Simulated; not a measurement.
**Ba2CuP2O8 (C2/m): from the listed cell to zero pressure**

Method: DFT PBE+U (U_eff = 4 eV on Cu 3d), scalar-relativistic, plane waves, PAW.

## Step 1: The starting structure

Symmetry: C2/m, No. 12, monoclinic system. Conventional cell: a = 12.235 Å, b = 5.143 Å, c = 6.916 Å, α = 90.00°, β = 105.70°, γ = 90.00°. Around Ba (site symmetry m) lie 9 O at 2.64 to 3.01 Å. Cu (site symmetry 2/m) is surrounded by 4 O at 1.94 Å. P (site symmetry m) has 4 O at 1.51 to 1.56 Å as nearest neighbours. O (site symmetry 1) is surrounded by 1 P at 1.56 Å and 1 Cu at 1.94 Å. Around O (site symmetry m) lie 1 P at 1.54 Å. Around O (site symmetry m) lie 1 P at 1.51 Å.

Coordinates:

```
CELL_PARAMETERS angstrom
6.11741 -2.57169 0.00000
6.11741 2.57169 0.00000
-1.87166 0.00000 6.65787
ATOMIC_POSITIONS crystal
Ba 0.82641 0.82641 0.78485
Ba 0.17359 0.17359 0.21515
Cu 0.50000 0.50000 0.50000
P 0.86727 0.86727 0.29861
P 0.13273 0.13273 0.70139
O 0.87756 0.36484 0.56314
O 0.63516 0.12244 0.43686
O 0.12244 0.63516 0.43686
O 0.36484 0.87756 0.56314
O 0.74572 0.74572 0.15946
O 0.04686 0.04686 0.82294
O 0.95314 0.95314 0.17706
O 0.25428 0.25428 0.84054
```

The moments start at Cu 1.00 μB.

## Step 2: First run, at the start cell

The input, input.yaml:

```yaml
crystal:
  lattice:
    - [6.1174097331, -2.57168958, 0.0]
    - [6.1174097331, 2.57168958, 0.0]
    - [-1.8716624189, 0.0, 6.6578749769]
  atoms:
    - { symbol: Ba, position: [0.82641203, 0.82641203, 0.78484701] }
    - { symbol: Ba, position: [0.17358797, 0.17358797, 0.21515299] }
    - { symbol: Cu, position: [0.5, 0.5, 0.5], spin: 1.0 }
    - { symbol: P, position: [0.86726786, 0.86726786, 0.298611] }
    - { symbol: P, position: [0.13273214, 0.13273214, 0.701389] }
    - { symbol: O, position: [0.8775571, 0.36483697, 0.56313542] }
    - { symbol: O, position: [0.63516303, 0.1224429, 0.43686458] }
    - { symbol: O, position: [0.1224429, 0.63516303, 0.43686458] }
    - { symbol: O, position: [0.36483697, 0.8775571, 0.56313542] }
    - { symbol: O, position: [0.7457155, 0.7457155, 0.15946237] }
    - { symbol: O, position: [0.04685863, 0.04685863, 0.8229368] }
    - { symbol: O, position: [0.95314137, 0.95314137, 0.1770632] }
    - { symbol: O, position: [0.2542845, 0.2542845, 0.84053763] }
basis:
  ecutwfc: 420
  ecutrho_ratio: 4
kpoints:
  mp_grid: { grid: [3, 3, 2] }
hamiltonian:
  xc: pbe
  hubbard: { sites: [{ species: Cu, l: d, u_eff: 4.0 }] }
scf:
  occupations: { method: gaussian, width: 0.05 }
output:
  forces: true
  stress: true
  eigenvalues: true
  populations: true
  hubbard: { sites: [{ species: Cu, l: d }] }
magnetization:
  spin_polarized: true
```

On the command line:

```sh
> dft run input.yaml --threads 8 --pin off --max-ram 22528MiB --backend cpu --events-out ev --progress --plain --runs-dir out
```

Q: Estimate wall time and peak memory on 8 threads of Arm Neoverse V2, shared host.

About 5.4 s, with a peak of 0.94 GiB.
